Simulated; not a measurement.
# A two-dimensional sheet of GaAs of the honeycomb type: a line through a two-coordinate scan, part 2 of 2

Aim: follow the energy of a two-dimensional sheet of GaAs of the honeycomb type (2 atoms in the cell) along one coordinate, buckling: height of Ga1 above As2, with the other held at lattice constant a of the sheet (both vectors scaled alike) = 3.773 Å.

DFT PBE+D3(BJ), scalar-relativistic, plane waves, PAW. The steps go on from the part before.

### Step 10. A run with other settings

input.yaml

```yaml
crystal:
  lattice:
    - [3.773, 0.0, 0.0]
    - [-1.8865, 3.2675138485, 0.0]
    - [0.0, 0.0, 28.0]
  atoms:
    - { symbol: Ga, position: [0.3333333333, 0.6666666667, 0.5101964286] }
    - { symbol: As, position: [0.6666666667, 0.3333333333, 0.4898035714] }
  periodic: [true, true, false]
basis:
  ecutwfc: 420
kpoints:
  mp_grid: { grid: [9, 9, 1] }
hamiltonian:
  xc: pbe
  pseudopotentials: { kind: paw, paw: { folder: soft_1 } }
  dispersion: d3bj
scf:
  occupations: { method: fixed }
  max_iter: 60
output:
  forces: true
  eigenvalues: true
  stress: true
```

Run with:

```console
$ dft run input.yaml --threads 1 --pin off --max-ram 3072MiB --backend cpu --events-out ev --progress --plain --runs-dir out
```

The log of the run, shortened:

```text
Warning: RAYON_NUM_THREADS=1 ignored (pool sized by the plan → 1); use --threads N
[...]
Pseudopotentials: kind: paw
Pseudopotential: Ga, paw, valence charge 13, recommended cutoff 420 eV (normal), <dir>
Pseudopotential: As, paw, valence charge 15, recommended cutoff 420 eV (normal), <dir>
Functional definition: PBE
[...]
Crystal: 2 atoms, lattice volume = 345.193 Å³
Basis set: ecut = 420 eV, 6777 PW (Γ), exchange–correlation on 54×54×384 points (8 copies of the dense FFT grid, shifted against one another)
Bands: 18, of which v1, the nominal top of the filled ones, is band 14 counted from 1 (13 counted from 0)
Symmetry: 6 space group operations
Space group: P3m1 (ITA 156), of the structure as read, at distance tolerance 7.0e-5 Å
k-points: 12 of 81 (time reversal used)
[...]
SCF iter   1: F=—  HF=-8639.371163 eV  |F-HF|=—  |Δ(HF+E_count)|=         —  Δρ=1.55e-2  dr2=1.42e0  ethr=3.10e-3  ⟨swp⟩=5.8  Hψ=1084  notcnv=0  defer=23
[...]
SCF iter   9: F=-8638.995826 eV  HF=-8638.995826 eV  |F-HF|=2.89e-8  |Δ(HF+E_count)|=   1.96e-7  Δρ=2.79e-6  dr2=1.62e-8  ethr=3.57e-10  ⟨swp⟩=16.9  Hψ=1700  notcnv=0
[...]
SCF converged after 9 iterations
Free energy (F): -8638.995826 eV
[...]
E sigma→0 (E₀):  -8638.995826 eV
Fermi energy:    -4.845675 eV
[...]
--- Forces (eV/Å), atoms counted from 1 ---
  atom   1  Ga     0.00000000     0.00000000     0.68606422
  atom   2  As    -0.00000000     0.00000000    -0.68603356
[...]
--- 2D stress c σ (N/m, compression-positive) ---
        7.138181       0.000000       0.000000
        0.000000       7.138181       0.000000
        0.000000       0.000000       0.000000
  P = ½ c Tr σ = 7.1382 N/m
--- Band table (eV; the first three rows and the last of 12) ---
  k-point 0: bands = ["-39.5067", "-39.5067", "-39.4734", "-39.4704", "-39.4704", "-19.6189", "-19.4795", "-19.4795", "-19.3785", "-19.3785", "-16.9419", "-7.9409", "-4.8457", "-4.8457", "-2.6298", "-1.5926 (-1.5926°)", "-0.2979", "0.1486"]
[...]
  ° read free of the cell's end (the report's vacuum.weakly_bound_levels)
```

Wall time 6.5 s (1 thread of Arm Neoverse V2, shared host); peak memory 0.44 GiB.

### Step 11. A look at that input

This run ends as converged. That alone doesn't make the input a sound one.

Fixed occupations are right only where a gap separates filled from empty bands at every k-point. This system has one (1.67 eV on the mesh), so they are sound here.

The occupations need no remedy; a run with other occupations serves as a check.

| run | ending | energy change | gap (eV) | force (eV/Å) | cycles | time |
| --- | --- | --- | --- | --- | --- | --- |
| step 9 | converged | 0 | 1.67 | 0.69 | 9 | 7 s |
| altered | converged | 0.0 meV/atom (σ→0) | 1.67 | 0.69 | 9 | 6.5 s |

Changing the smearing leaves the energy as it was (0.0 meV/atom).

### Step 12. Point (3.773 Å, 0.714 Å)

input.yaml

```yaml
crystal:
  lattice:
    - [3.773, 0.0, 0.0]
    - [-1.8865, 3.2675138485, 0.0]
    - [0.0, 0.0, 28.0]
  atoms:
    - { symbol: Ga, position: [0.3333333333, 0.6666666667, 0.51275] }
    - { symbol: As, position: [0.6666666667, 0.3333333333, 0.48725] }
  periodic: [true, true, false]
basis:
  ecutwfc: 420
kpoints:
  mp_grid: { grid: [9, 9, 1] }
hamiltonian:
  xc: pbe
  pseudopotentials: { kind: paw, paw: { folder: soft_1 } }
  dispersion: d3bj
scf:
  occupations: { method: gaussian, width: 0.02 }
output:
  forces: true
  stress: true
  eigenvalues: true
  write_density: true
  write_potential: true
  elf: true
  volumetric_format: npy
```

Run with:

```console
$ dft run input.yaml --threads 1 --pin off --max-ram 3072MiB --backend cpu --events-out ev --progress --plain --runs-dir out
```

The log of the run, shortened:

```text
[...]
WARN: The input density's exchange-correlation potential varies sharply where the density is thin. Do not read a vacuum level from v_tot or v_xc, or from such a field of the output density. On a cell that repeats whose density bears no net charge and no dipole along the vacuum's axis use [...]
SCF converged after 10 iterations
Free energy (F): -8639.064953 eV
[...]
E sigma→0 (E₀):  -8639.064953 eV
Fermi energy:    -3.880221 eV
[...]
--- Forces (eV/Å), atoms counted from 1 ---
  atom   1  Ga     0.00000000     0.00000000     0.23930262
  atom   2  As    -0.00000000     0.00000000    -0.23934412
[...]
--- 2D stress c σ (N/m, compression-positive) ---
        5.738367       0.000000       0.000000
        0.000000       5.738367       0.000000
        0.000000       0.000000       0.000000
  P = ½ c Tr σ = 5.7384 N/m
--- Band table (eV; the first three rows and the last of 12) ---
  k-point 0: bands = ["-39.3081", "-39.3081", "-39.3047", "-39.2926", "-39.2926", "-19.3324", "-19.2170", "-19.2170", "-19.1261", "-19.1261", "-16.6571", "-8.0126", "-4.4669", "-4.4669", "-2.6129", "-1.5714 (-1.5715°)", "-0.3693", "0.1656"]
[...]
  ° read free of the cell's end (the report's vacuum.weakly_bound_levels)
```

Wall time 11 s (1 thread of Arm Neoverse V2, shared host); peak memory 0.46 GiB.

This gives gap on the mesh 1.17 eV; ionisation potential 3.96 eV (top face), 4.97 eV (bottom face); electron affinity 2.79 eV (top face), 3.80 eV (bottom face).

Density in a lattice plane of the grid's cell (edges 3.77 and 28.00 Å, at 0.333 of the third edge), which holds As.

Ten even steps from '0' (0.00 e/Å³) to '9' (13.30 e/Å³):
```
000000
000000
000000
000000
000000
000000
000000
000000
000000
000190
000000
000000
000000
000000
000000
000000
000000
000000
000000
000000
```
Columns run along the first of these edges and rows up along the second, over one cell in 6 and 20 even steps from the bottom left corner. Atoms in the plane (fractional): As at (0.67, 0.49).

ELF in the same plane.

Ten even steps from '0' (0.00) to '9' (0.79):
```
000000
000000
000000
000000
000000
000000
000000
000000
434555
737617
505999
000232
000000
000000
000000
000000
000000
000000
000000
000000
```
Columns run along the first of these edges and rows up along the second, over one cell in 6 and 20 even steps from the bottom left corner. Atoms in the plane (fractional): As at (0.67, 0.49).

Both are smooth fields of the valence electrons: close to the nuclei they are not physical.

The highest ELF values outside the cores: 0.82 beside As, off the lines to its neighbours, 1.2 Å from As; 0.76 on the As–Ga line, 1.0 Å from As.

### Step 13. Point (3.773 Å, 0.857 Å)

input.yaml

```yaml
crystal:
  lattice:
    - [3.773, 0.0, 0.0]
    - [-1.8865, 3.2675138485, 0.0]
    - [0.0, 0.0, 28.0]
  atoms:
    - { symbol: Ga, position: [0.3333333333, 0.6666666667, 0.5153035714] }
    - { symbol: As, position: [0.6666666667, 0.3333333333, 0.4846964286] }
  periodic: [true, true, false]
basis:
  ecutwfc: 420
kpoints:
  mp_grid: { grid: [9, 9, 1] }
hamiltonian:
  xc: pbe
  pseudopotentials: { kind: paw, paw: { folder: soft_1 } }
  dispersion: d3bj
scf:
  occupations: { method: gaussian, width: 0.02 }
output:
  forces: true
  stress: true
  eigenvalues: true
```

Run with:

```console
$ dft run input.yaml --threads 1 --pin off --max-ram 3072MiB --backend cpu --events-out ev --progress --plain --runs-dir out
```

The log of the run, shortened:

```text
[...]
SCF converged after 10 iterations
Free energy (F): -8639.054049 eV
[...]
E sigma→0 (E₀):  -8639.054049 eV
Fermi energy:    -3.728335 eV
[...]
--- Forces (eV/Å), atoms counted from 1 ---
  atom   1  Ga    -0.00000000     0.00000000    -0.42081885
  atom   2  As     0.00000000     0.00000000     0.42075344
[...]
--- 2D stress c σ (N/m, compression-positive) ---
        4.400499       0.000000       0.000000
        0.000000       4.400499       0.000000
        0.000000       0.000000       0.000000
  P = ½ c Tr σ = 4.4005 N/m
--- Band table (eV; the first three rows and the last of 12) ---
  k-point 0: bands = ["-39.1280", "-39.1181", "-39.1181", "-39.0874", "-39.0874", "-19.0496", "-18.9616", "-18.9616", "-18.8654", "-18.8654", "-16.3150", "-8.1060", "-4.0442", "-4.0442", "-2.7651", "-1.3695 (-1.3696°)", "-0.4275", "0.1833"]
[...]
  ° read free of the cell's end (the report's vacuum.weakly_bound_levels)
```

It took 7.6 s on 1 thread of Arm Neoverse V2, shared host; peak memory 0.45 GiB.

This gives gap on the mesh 0.63 eV (a mesh can miss band crossings, so it may be none).

### Step 14. Grid point (3.773 Å, 1.000 Å)

Edit input.yaml of step 13 so:

```diff
@@ -6,4 +6,4 @@
   atoms:
-    - { symbol: Ga, position: [0.3333333333, 0.6666666667, 0.5153035714] }
-    - { symbol: As, position: [0.6666666667, 0.3333333333, 0.4846964286] }
+    - { symbol: Ga, position: [0.3333333333, 0.6666666667, 0.5178571429] }
+    - { symbol: As, position: [0.6666666667, 0.3333333333, 0.4821428571] }
   periodic: [true, true, false]
@@ -23 +23,5 @@
   eigenvalues: true
+  write_density: true
+  write_potential: true
+  elf: true
+  volumetric_format: npy
```

Run with:

```console
$ dft run input.yaml --threads 1 --pin off --max-ram 3072MiB --backend cpu --events-out ev --progress --plain --runs-dir out
```

The log of the run:

```text
[... 36 lines left out ...]
SCF 1 converged in 10 iterations: F = -8638.938636 eV  dr2 = 1.53e-8
SCF converged after 10 iterations
Free energy (F): -8638.938636 eV
Harris-Foulkes:  -8638.938636 eV  (|F-HF|=1.95e-10)
Internal energy: -8638.938603 eV  (E = F + TS)
E sigma→0 (E₀):  -8638.938619 eV
Entropy (-TS):   -0.000033 eV (-0.016 meV/atom)
Fermi energy:    -3.567214 eV
--- Per-component energies (eV) ---
  E_band       = -646.782967
  E_kinetic    = 208.808065
  E_local      = -39273.882674  (includes V_loc(G=0)·N_el)
  E_nonlocal   = -488.285087
  E_hartree    = 19774.371926
  E_xc         = -133.391349
  E_vxc        = -129.000514  (∫ρ·V_xc dr)
  E_paw        = -4001.539537  (= ΣΔE_a)
  E_vpaw       = -513.173892  (= ΣTr[D̂ρ^β])
  E_aug_tail   = -0.000215  (compensation charges beyond the density's cutoff)
  E_ewald      = 15275.282577
  E_disp       = -0.302308  (pairwise vdW)
  E_smearing   = -0.000033  (= −TS)
  E_closure    = -0.000000  (closes the sum)
  Σ components = -8638.938636   (vs F -8638.938636, Δ=0.00e0)
--- Forces (eV/Å), atoms counted from 1 ---
  atom   1  Ga    -0.00000000     0.00000000    -1.20422397
  atom   2  As     0.00000000     0.00000000     1.20425100
  max |Σ_I F_I| component: 2.70e-5 eV/Å
--- 2D stress c σ (N/m, compression-positive) ---
        3.253844       0.000000       0.000000
       -0.000000       3.253844       0.000000
        0.000000       0.000000       0.000000
  P = ½ c Tr σ = 3.2538 N/m
--- Band table (eV; the first three rows and the last of 12) ---
  k-point 0: bands = ["-38.9577", "-38.9400", "-38.9400", "-38.8831", "-38.8831", "-18.7969", "-18.7311", "-18.7311", "-18.6262", "-18.6262", "-15.9326", "-8.2189", "-3.6013", "-3.6013", "-2.9984", "-1.1299 (-1.1305°)", "-0.4399", "0.2082"]
  k-point 1: bands = ["-38.9576", "-38.9401", "-38.9400", "-38.8831", "-38.8828", "-18.7962", "-18.7378", "-18.7313", "-18.6287", "-18.6210", "-15.7856", "-8.1501", "-4.7810", "-3.8853", "-2.8484", "-0.6107 (-0.6220°)", "-0.0951", "0.3934"]
  k-point 2: bands = ["-38.9571", "-38.9404", "-38.9400", "-38.8831", "-38.8819", "-18.8019", "-18.7469", "-18.7323", "-18.6349", "-18.6076", "-15.3638", "-8.2019", "-6.2097", "-4.4579", "-2.6537", "-0.6883 (-0.6883°)", "0.0776", "0.7669"]
  k-point 11: bands = ["-38.9560", "-38.9408", "-38.9405", "-38.8815", "-38.8813", "-18.8321", "-18.7457", "-18.7357", "-18.6323", "-18.5940", "-13.7238", "-10.1899", "-7.5176", "-5.0764", "-3.5295", "-0.1954", "1.8359", "2.7715"]
  ° read free of the cell's end (the report's vacuum.weakly_bound_levels)
```

Run time: 11 s. Hardware: 1 thread of Arm Neoverse V2, shared host; peak memory 0.47 GiB.

From the log: gap on the mesh 0.07 eV (a mesh can miss band crossings, so it may be none).

Density in a lattice plane of the grid's cell (edges 3.77 and 28.00 Å, at 0.333 of the third edge), which holds As.

Ten even steps from ' ' (0.00 e/Å³) to '@' (4.78 e/Å³):
```
            
            
            
            
            
            
            
            
            
      ..@@..
        ..  
            
            
            
            
            
            
            
            
            
```
Columns run along the first of these edges and rows up along the second, over one cell in 6 and 20 even steps from the bottom left corner. Atoms in the plane (fractional): As at (0.67, 0.48).

ELF in the same plane.

Values, 12 rows by 6 columns:
```
0.00 0.00 0.00 0.00 0.00 0.00
0.00 0.00 0.00 0.00 0.00 0.00
0.00 0.00 0.00 0.00 0.00 0.00
0.00 0.00 0.00 0.00 0.00 0.00
0.10 0.11 0.10 0.09 0.09 0.09
0.60 0.28 0.58 0.59 0.24 0.59
0.11 0.01 0.12 0.46 0.57 0.46
0.00 0.00 0.00 0.00 0.00 0.00
0.00 0.00 0.00 0.00 0.00 0.00
0.00 0.00 0.00 0.00 0.00 0.00
0.00 0.00 0.00 0.00 0.00 0.00
0.00 0.00 0.00 0.00 0.00 0.00
```
Columns run along the first of these edges and rows up along the second, over one cell in 6 and 12 even steps from the bottom left corner. Atoms in the plane (fractional): As at (0.67, 0.48).

Both are smooth fields of the valence electrons: close to the nuclei they are not physical.

Maxima of ELF outside the ion cores: 0.79 beside As, off the lines to its neighbours, 1.3 Å from As; 0.75 on the As–Ga line, 1.0 Å from As.

### Step 15. What came out

What follows sums up all 2 parts.

| buckling: height of Ga1 above As2 (Å) | step | energy (meV/atom) | slope (meV/atom per Å) | band gap on the k-mesh (eV) |
| --- | --- | --- | --- | --- |
| 0.000 | 3 | 212 | 0 | 2.05 |
| 0.143 | 6 | 196 | −224 | 2.09 |
| 0.286 | 7 | 151 | −385 | 2.14 |
| 0.429 | 8 | 91 | −432 | 2.06 |
| 0.571 | 9 | 35 | −343 | 1.67 |
| 0.714 | 12 | 0 | −120 | 1.17 |
| 0.857 | 13 | 5 | 210 | 0.63 |
| 1.000 | 14 | 63 | 602 | 0.07 |

Energies count from the lowest point of the line. Slopes come from the forces (and the stress, where the cell changes), not from differences of energies.

```csv
run,outcome
"step 4, run with hubbard.sites [{species: As, l: p, u_eff: 40.0}] (against step 3)","converged, 10 SCF cycles; not a sound result"
"step 10, run with occupations.method fixed, width left out (against step 9)","converged, 9 SCF cycles"
```

What this shows: The lowest point computed on the line is at 0.714 Å. Energies and slopes round the minimum, fitted together, put the minimum at 0.7705 Å, with a curvature of about 2300 meV/atom per Å². The highest point computed, at 0.000 Å, lies 212 meV/atom above the lowest. This is one cut through a surface in two coordinates; the map's lowest point lies off it. 
